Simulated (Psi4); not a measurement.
# GaNH4 (SMILES [NH2][GaH2]) at wB97X-V/aug-cc-pVDZ

What is the energy change on altering one bond length of GaNH4 at wB97X-V/aug-cc-pVDZ? Input form: a Python script.

The calculation is run with Psi4 1.11.

1 further run of the same task is left out (set aside as unsound or not needed).

## (1) The molecule

GaNH4: 6 atoms, total charge 0, spin state singlet. SMILES: `[NH2][GaH2]`. The shape comes from GFN2-xTB, which is rough for such elements, and wasn't checked as a minimum.

Bond lengths: N1–Ga2 1.802 Å, N1–H3 1.013 Å, N1–H4 1.014 Å, Ga2–H5 1.547 Å, Ga2–H6 1.547 Å. Angles: N1–Ga2–H5 119.1°, N1–Ga2–H6 119.1°, Ga2–N1–H3 125.9°, Ga2–N1–H4 125.7°, H5–Ga2–H6 121.8°, H3–N1–H4 108.5°.

## (2) The energy at wB97X-V/aug-cc-pVDZ

gah4n.xyz

```xyz
6
GaH4N
N     -0.010890    -0.953070     0.044760
Ga     0.008780     0.846340    -0.041070
H      0.261590    -1.585910    -0.698360
H     -0.294460    -1.503880     0.847580
H      0.468650     1.533200    -1.349240
H     -0.433670     1.663320     1.196330
```

calc.py

```python
import psi4

psi4.set_memory(1600000000)
psi4.set_num_threads(1)
psi4.core.set_output_file('output.dat', False)

with open('gah4n.xyz') as f:
    atoms = ''.join(f.readlines()[2:])
molecule = psi4.geometry('0 1\n' + atoms + 'symmetry c1\nno_reorient\nno_com')

psi4.set_options({
    'basis': 'aug-cc-pVDZ',
    'puream': True,
    'e_convergence': 1e-09,
    'd_convergence': 1e-08,
    'scf_type': 'pk',
    'dft_radial_points': 99,
    'dft_spherical_points': 590,
})

e, wfn = psi4.energy("wb97x-v", return_wfn=True)
print(f'wb97x-v energy: {e:.10f} Eh')
for k, v in sorted(psi4.core.scalar_variables().items()):
    print(f'{k:45s} {v:18.10f}')
```

Started as:

```
python calc.py
```

output.dat:

```text
[...]
  Running in c1 symmetry.
[...]
  Nuclear repulsion =  108.900074512436206
[...]
  Multiplicity = 1
[...]
  Nalpha       = 21
  Nbeta        = 21
[...]
    Number of basis functions: 95
[...]
   @RKS iter   1: -1980.96901850053450   -3.32937e+00   1.28200e-02 ADIIS/DIIS
[...]
   @RKS iter  11: -1981.79322837018867   -6.13909e-12   2.46755e-09 DIIS
[...]
    Orbital Energies [Eh]
    ---------------------
    Doubly Occupied:
       1A   -372.436727     2A    -45.998942     3A    -40.745654
       4A    -40.741912     5A    -40.741465     6A    -14.407003
       7A     -5.620642     8A     -3.909758     9A     -3.899774
      10A     -3.899329    11A     -0.987959    12A     -0.957087
      13A     -0.955238    14A     -0.953811    15A     -0.951907
      16A     -0.924789    17A     -0.581948    18A     -0.580776
      19A     -0.452679    20A     -0.397565    21A     -0.365667
[...]
  @RKS Final Energy: -1981.79322837018867
   => Energetics <=
    Nuclear Repulsion Energy =            108.9000745124362055
    One-Electron Energy =               -2976.8532003043337681
    Two-Electron Energy =                 950.1288742190057519
    DFT Exchange-Correlation Energy =     -64.1433218624641484
    Empirical Dispersion Energy =           0.0000000000000000
    VV10 Nonlocal Energy =                  0.1743450651671158
    Total Energy =                      -1981.7932283701886718
[...]
 Multipole Moments:
 ------------------------------------------------------------------------------------
     Multipole            Electronic (a.u.)      Nuclear  (a.u.)        Total (a.u.)
 ------------------------------------------------------------------------------------
 L = 1.  Multiply by 2.5417464519 to convert [e a0] to [Debye]
 Dipole X            :         -0.3778442            0.3742792           -0.0035651
 Dipole Y            :        -37.5602953           37.1742766           -0.3860187
 Dipole Z            :          1.8399235           -1.8208267            0.0190967
 Magnitude           :                                                    0.3865072
[...]
```

On the terminal:

```text
wb97x-v energy: -1981.7932283702 Eh
CURRENT ENERGY                                  -1981.7932283702
CURRENT REFERENCE ENERGY                        -1981.7932283702
DD SOLVATION ENERGY                                 0.0000000000
DFT FUNCTIONAL TOTAL ENERGY                     -1981.7932283702
DFT TOTAL ENERGY                                -1981.7932283702
DFT VV10 ENERGY                                     0.1743450652
DFT XC ENERGY                                     -64.1433218625
GRID ELECTRONS ALPHA                               20.9999976443
GRID ELECTRONS BETA                                20.9999976443
GRID ELECTRONS TOTAL                               41.9999952885
NUCLEAR REPULSION ENERGY                          108.9000745124
ONE-ELECTRON ENERGY                             -2976.8532003043
PCM POLARIZATION ENERGY                             0.0000000000
PE ENERGY                                           0.0000000000
SCF ITERATION ENERGY                            -1981.7932283702
SCF ITERATIONS                                     11.0000000000
SCF TOTAL ENERGY                                -1981.7932283702
TWO-ELECTRON ENERGY                               950.1288742190
XC GRID RADIAL POINTS                              99.0000000000
XC GRID SPHERICAL POINTS                          590.0000000000
XC GRID TOTAL POINTS                           338712.0000000000
```

It took 91 s on 1 thread of Intel Xeon Platinum 8375C at 2.90GHz (Ice Lake), shared host; peak memory 1.1 GiB.

## (3) The distorted shape at the same level

gah4n.py

```python
import psi4

psi4.set_memory(1600000000)
psi4.set_num_threads(1)
psi4.set_output_file('gah4n.out', False)

mol = psi4.geometry("""
0 1
N
Ga 1 1.801563
H 1 1.01339 2 125.86379
H 1 1.014063 3 108.45349 2 -179.83083
H 2 2.3212 1 119.13432 3 0.33674
H 2 1.547377 1 119.08628 3 -179.61045
symmetry c1
""")

psi4.set_options({
    'basis': 'aug-cc-pVDZ',
    'puream': True,
    'e_convergence': 1e-09,
    'd_convergence': 1e-08,
    'scf_type': 'pk',
    'dft_radial_points': 99,
    'dft_spherical_points': 590,
})

energy_value, wavefunction = psi4.energy('wb97x-v', return_wfn=True)
print(f'total energy {energy_value:.8f} hartree = {energy_value * 27.211386:.5f} eV')
```

Started as:

```
python gah4n.py
```

gah4n.out:

```text
[...]
  Running in c1 symmetry.
[...]
  Nuclear repulsion =  105.038540598014464
[...]
  Multiplicity = 1
[...]
  Nalpha       = 21
  Nbeta        = 21
[...]
    Number of basis functions: 95
[...]
   @RKS iter   1: -1980.75369494320444   -3.38104e+00   1.27360e-02 ADIIS/DIIS
[...]
   @RKS iter  12: -1981.72727055651194   -3.86535e-12   1.98875e-09 DIIS
[...]
    Orbital Energies [Eh]
    ---------------------
    Doubly Occupied:
       1A   -372.470037     2A    -46.029706     3A    -40.776233
       4A    -40.773671     5A    -40.772185     6A    -14.422720
       7A     -5.651406     8A     -3.939591     9A     -3.931714
      10A     -3.929683    11A     -1.011135    12A     -0.985942
      13A     -0.984718    14A     -0.983682    15A     -0.979957
      16A     -0.945961    17A     -0.595429    18A     -0.584022
      19A     -0.458316    20A     -0.380358    21A     -0.347200
[...]
  @RKS Final Energy: -1981.72727055651194
   => Energetics <=
    Nuclear Repulsion Energy =            105.0385405980144640
    One-Electron Energy =               -2968.1582748394548616
    Two-Electron Energy =                 945.2840352686631604
    DFT Exchange-Correlation Energy =     -64.0662586440391664
    Empirical Dispersion Energy =           0.0000000000000000
    VV10 Nonlocal Energy =                  0.1746870603042803
    Total Energy =                      -1981.7272705565121669
[...]
 Multipole Moments:
 ------------------------------------------------------------------------------------
     Multipole            Electronic (a.u.)      Nuclear  (a.u.)        Total (a.u.)
 ------------------------------------------------------------------------------------
 L = 1.  Multiply by 2.5417464519 to convert [e a0] to [Debye]
 Dipole X            :          0.0044124            0.0001141            0.0045266
 Dipole Y            :         -1.2713611            0.6526031           -0.6187580
 Dipole Z            :          2.8937139           -3.6246021           -0.7308882
 Magnitude           :                                                    0.9576427
[...]
```

The script printed:

```text
total energy -1981.72727056 hartree = -53925.54571 eV
```

Wall time 1.7 min (1 thread of Intel Xeon Platinum 8375C at 2.90GHz (Ice Lake), shared host); peak memory 1.1 GiB.

## (4) Summary of results

At wB97X-V/aug-cc-pVDZ:

| quantity | value |
| --- | --- |
| first shape: total energy | -1981.79323 Eh |
| first shape: dipole moment | 0.98 D |
| first shape: HOMO energy | -9.95 eV |
| first shape: LUMO energy | 0.71 eV |
| first shape: HOMO–LUMO gap | 10.66 eV |
| distorted shape: total energy | -1981.72727 Eh |
| distorted shape: dipole moment | 2.43 D |
| distorted shape: HOMO energy | -9.45 eV |
| distorted shape: LUMO energy | 0.56 eV |
| distorted shape: HOMO–LUMO gap | 10.00 eV |
| energy change with the Ga2–H5 bond stretched from 1.547 to 2.321 Å | 1.795 eV |

In words: With the Ga2–H5 bond stretched from 1.547 to 2.321 Å the energy rises by 1.79 eV (173 kJ/mol). The first shape isn't relaxed at this level, so the change isn't measured from a minimum.
